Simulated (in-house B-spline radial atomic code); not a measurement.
**Te¹⁰⁺: ionisation energy by several methods**

The task here is to estimate one member of a computed series from the others.

Program: in-house B-spline radial atomic code version 1. Level of theory: scalar-relativistic (X2C), several functionals, spin-polarised; spherical all-electron atom at the radial basis limit. These are calculated values, not measurements, unless marked.

## Starting point

```
element       : tellurium (Z = 52)
charge        : +10
electrons     : 42
configuration : [Kr] 4d6
nucleus       : Fermi, rms radius 4.742 fm
```

The outer shells:

[Kr] 4d6
```
[Kr] core
4d [↑↓][↑ ][↑ ][↑ ][↑ ]
```

Where spins are not typed, each open shell is filled with up spins first.

Set-up of the first run:

Settings of the run:

```ini
Z = 52
electrons = 42.0
configuration = [Kr] 4d6
hamiltonian = x2c
method = pw91,pw91
spin_polarised = True
nucleus = fermi
rms_radius = 4.7423
mass_number = 130
atomic_mass = 129.906222745
speed_of_light = 137.035999084
```

Among the steps run: PW91, a GGA; BP86, a GGA; OLYP, a GGA; RPBE, a GGA; SCAN, a meta-GGA; exchange-only LDA.

One table of the session follows, with a row left open; its other results are not shown here.

```
           method  ΔSCF (eV)
exchange-only LDA     213.82
             PW91     216.12
             BP86          ?
             OLYP     216.54
             RPBE     215.90
             SCAN     215.02
```

Estimate the missing values for BP86.

**Answer.** ΔSCF (eV): 216.13. In the column «ΔSCF (eV)» it lies between PW91 (216.12) and OLYP (216.54).

Tables give 215 ± 2.4 eV (tabulated theoretical; NIST Atomic Spectra Database) for the ionisation energy. SCAN misses by +0.02 eV, the least, and OLYP by +1.54 eV (0.72 %), the most. The table's own uncertainty is as large as these misses, so the order means little. Relativistic terms that these runs lack can be as large as the gaps between close methods, so the nearest may be so by luck. Spin-orbit coupling is left out. Open shells are averaged (over orientations, and over spins where the run is restricted), while tables refer to the lowest levels. For the semilocal functionals minus the highest level recovers only 94 to 95 % of their own ΔSCF value, a mark of self-interaction.

Members of this set that are not shown: 12 used exact exchange with fractional occupations of an open shell, which is unsound here.

Timing: 6 timed runs behind this needed 0.2 to 0.33 s of wall time each (median 0.21 s), on one thread (processor not recorded).
